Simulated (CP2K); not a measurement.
# PM3 run of SiCNF2 (SMILES N#C[Si](F)F)

What is the vertical doublet–quartet gap of SiCNF2 at PM3? 

Program for the calculation: CP2K 2026.2.

8 further runs of the same task are left out: 3 that didn't finish, 5 set aside as unsound or not needed.

## Step 1: The system as given

SiCNF2 has 5 atoms, charge 0, and is taken as a doublet. SMILES: `N#C[Si](F)F`. Geometry: relaxed at PBE0-D4/def2-TZVP.

Bond lengths: N1–C2 1.152 Å, C2–Si3 1.842 Å, Si3–F4 1.580 Å, Si3–F5 1.580 Å. Angles: N1–C2–Si3 172.4°, C2–Si3–F4 107.6°, C2–Si3–F5 107.6°, F4–Si3–F5 108.8°.

## Step 2: A single-point energy at PM3

File qs.inp:

```
&GLOBAL
  PROJECT qs
  RUN_TYPE ENERGY
  PRINT_LEVEL MEDIUM
&END GLOBAL

&FORCE_EVAL
  METHOD Quickstep
  &DFT
    CHARGE 0
    MULTIPLICITY 2
    LSD T
    ! Quickstep
    &QS
      METHOD PM3
      EPS_DEFAULT 1.0E-10
      &SE
        &COULOMB
          CUTOFF [angstrom] 50
          RC_RANGE [angstrom] 0
        &END COULOMB
        &EXCHANGE
          CUTOFF [angstrom] 50
          RC_RANGE [angstrom] 0
        &END EXCHANGE
      &END SE
    &END QS
    &POISSON
      PERIODIC NONE
      POISSON_SOLVER ANALYTIC
    &END POISSON
    &SCF
      SCF_GUESS ATOMIC
      EPS_SCF 1.0E-06
      MAX_SCF 150
      ADDED_MOS 2
      &DIAGONALIZATION
        ALGORITHM STANDARD
      &END DIAGONALIZATION
      &MIXING
        METHOD DIRECT_P_MIXING
        ALPHA 0.4
      &END MIXING
    &END SCF
    &PRINT
      &MOMENTS
        PERIODIC F
        REFERENCE COM
        MAX_MOMENT 1
      &END MOMENTS
      &MO ON
        ENERGIES T
        OCCUPATION_NUMBERS T
        NDIGITS 6
        &EACH
          QS_SCF 0
        &END EACH
        ADD_LAST NUMERIC
      &END MO
      &HIRSHFELD OFF
      &END HIRSHFELD
    &END PRINT
  &END DFT
  &SUBSYS
    &CELL
      ABC [angstrom] 11.1 10.9 10.1
      PERIODIC NONE
    &END CELL
    &COORD
      N      7.090850     4.015650     6.118900
      C      6.407750     4.553050     5.362100
      Si     5.471950     5.333550     3.981100
      F      4.009150     4.737050     3.997100
      F      5.393850     6.884350     4.272300
    &END COORD
  &END SUBSYS
&END FORCE_EVAL
```

Command:

```bash
$ OMP_NUM_THREADS=1 cp2k.psmp qs.inp > qs.out
```

The log of the run:

```text
CP2K| version string:                                       CP2K version 2026.2
[...]
 GLOBAL| Method name                                                        CP2K
[...]
 GLOBAL| Run type                                                         ENERGY
[...]
                             - Atoms:                                          5
[...]
                             - Spherical basis functions:                     20
[...]
 Number of electrons:                                                         14
[...]
     1 P_Mix/Diag. 0.40E+00    0.0     0.36041391       -41.2804347397 -4.13E+01
[...]
    20 DIIS/Diag.  0.30E-06    0.0     0.00000060       -45.4394679901 -6.36E-12
  *** SCF run converged in    20 steps ***
  Core-core repulsion energy [eV]:                           1424.19662141035974
  Core Hamiltonian energy [eV]:                             -2112.56779954630065
  Two-electron integral energy [eV]:                        -1096.19925515871705
  Electronic energy [eV]:                                   -2660.66742712565883
  Total energy [eV]:                                        -1236.47080571529955
  Atomic reference energy [eV]:                              1230.31540969162370
  Heat of formation [kcal/mol]:                              -141.94681567467947
[...]
 SE_DIPOLE| Moment [Debye]          0.84440942      -0.88722547       2.67415397
 SE_DIPOLE| Derivative [a.u.]       0.00000000       0.00000000       0.00000000
 ENERGY| Total FORCE_EVAL ( QS ) energy [hartree]            -45.439467990062731
[...]
```

It took 0.22 s on 1 thread of Arm Neoverse V2, shared host.

## Step 3: The quartet at the same level

File job.inp:

```
&GLOBAL
    PROJECT_NAME job
    RUN_TYPE ENERGY
    PRINT_LEVEL MEDIUM
&END GLOBAL

&FORCE_EVAL
    METHOD QUICKSTEP
    &DFT
        MULTIPLICITY 4
        SPIN_POLARIZED T
        &QS
            METHOD PM3
            EPS_DEFAULT 1.0E-10
            &SE
                &COULOMB
                    CUTOFF [angstrom] 50
                    RC_RANGE [angstrom] 0
                &END COULOMB
                &EXCHANGE
                    CUTOFF [angstrom] 50
                    RC_RANGE [angstrom] 0
                &END EXCHANGE
            &END SE
        &END QS
        # no periodic images
        &POISSON
            PERIODIC NONE
            POISSON_SOLVER ANALYTIC
        &END POISSON
        # SCF settings
        &SCF
            SCF_GUESS ATOMIC
            EPS_SCF 1.0E-06
            MAX_SCF 150
            ADDED_MOS 2
            &DIAGONALIZATION
                ALGORITHM STANDARD
            &END DIAGONALIZATION
            &MIXING
                METHOD DIRECT_P_MIXING
                ALPHA 0.4
            &END MIXING
        &END SCF
        # extra output
        &PRINT
            &MOMENTS
                PERIODIC F
                REFERENCE COM
                MAX_MOMENT 1
            &END MOMENTS
            &MO ON
                ENERGIES T
                OCCUPATION_NUMBERS T
                NDIGITS 6
                &EACH
                    QS_SCF 0
                &END EACH
                ADD_LAST NUMERIC
            &END MO
            &HIRSHFELD OFF
            &END HIRSHFELD
        &END PRINT
    &END DFT
    # atoms, cell and kinds
    &SUBSYS
        &CELL
            ABC 11.1 10.9 10.1
            PERIODIC NONE
        &END CELL
        &COORD
            N      7.090850     4.015650     6.118900
            C      6.407750     4.553050     5.362100
            Si     5.471950     5.333550     3.981100
            F      4.009150     4.737050     3.997100
            F      5.393850     6.884350     4.272300
        &END COORD
    &END SUBSYS
&END FORCE_EVAL
```

Command:

```bash
$ OMP_NUM_THREADS=1 cp2k.psmp -i job.inp -o job.out
```

The log of the run:

```text
CP2K| version string:                                       CP2K version 2026.2
[...]
 GLOBAL| Method name                                                        CP2K
[...]
 GLOBAL| Run type                                                         ENERGY
[...]
                             - Atoms:                                          5
[...]
                             - Spherical basis functions:                     20
[...]
 Number of electrons:                                                         15
[...]
     1 P_Mix/Diag. 0.40E+00    0.0     0.48724017       -41.2804347397 -4.13E+01
[...]
    44 DIIS/Diag.  0.30E-05    0.0     0.00000074       -45.2244464981  7.34E-11
  *** SCF run converged in    44 steps ***
  Core-core repulsion energy [eV]:                           1424.19662141035974
  Core Hamiltonian energy [eV]:                             -2105.79014649939609
  Two-electron integral energy [eV]:                        -1098.05249654435170
  Electronic energy [eV]:                                   -2654.81639477157205
  Total energy [eV]:                                        -1230.61977336121208
  Atomic reference energy [eV]:                              1230.31540969162370
  Heat of formation [kcal/mol]:                                -7.01879351693604
[...]
 SE_DIPOLE| Moment [Debye]          0.68708984      -0.75378048       2.43305508
 SE_DIPOLE| Derivative [a.u.]       0.00000000       0.00000000       0.00000000
 ENERGY| Total FORCE_EVAL ( QS ) energy [hartree]            -45.224446498141155
[...]
```

Wall time 0.28 s (1 thread of Arm Neoverse V2, shared host).

## Step 4: Outcome

At PM3:

| quantity | value |
| --- | --- |
| doublet: total energy | -45.43947 Eh |
| doublet: dipole moment | 2.94 D |
| doublet: HOMO energy (highest over α and β) | -8.70 eV |
| doublet: LUMO energy (lowest over α and β) | -2.35 eV |
| doublet: heat of formation | -141.9 kcal/mol |
| quartet: total energy | -45.22445 Eh |
| quartet: dipole moment | 2.64 D |
| quartet: HOMO energy (highest over α and β) | -6.82 eV |
| quartet: LUMO energy (lowest over α and β) | -4.07 eV |
| quartet: heat of formation | -7.0 kcal/mol |
| vertical energy of the quartet above the doublet | 5.851 eV |

At this shape the quartet lies 5.85 eV (565 kJ/mol) above the doublet.
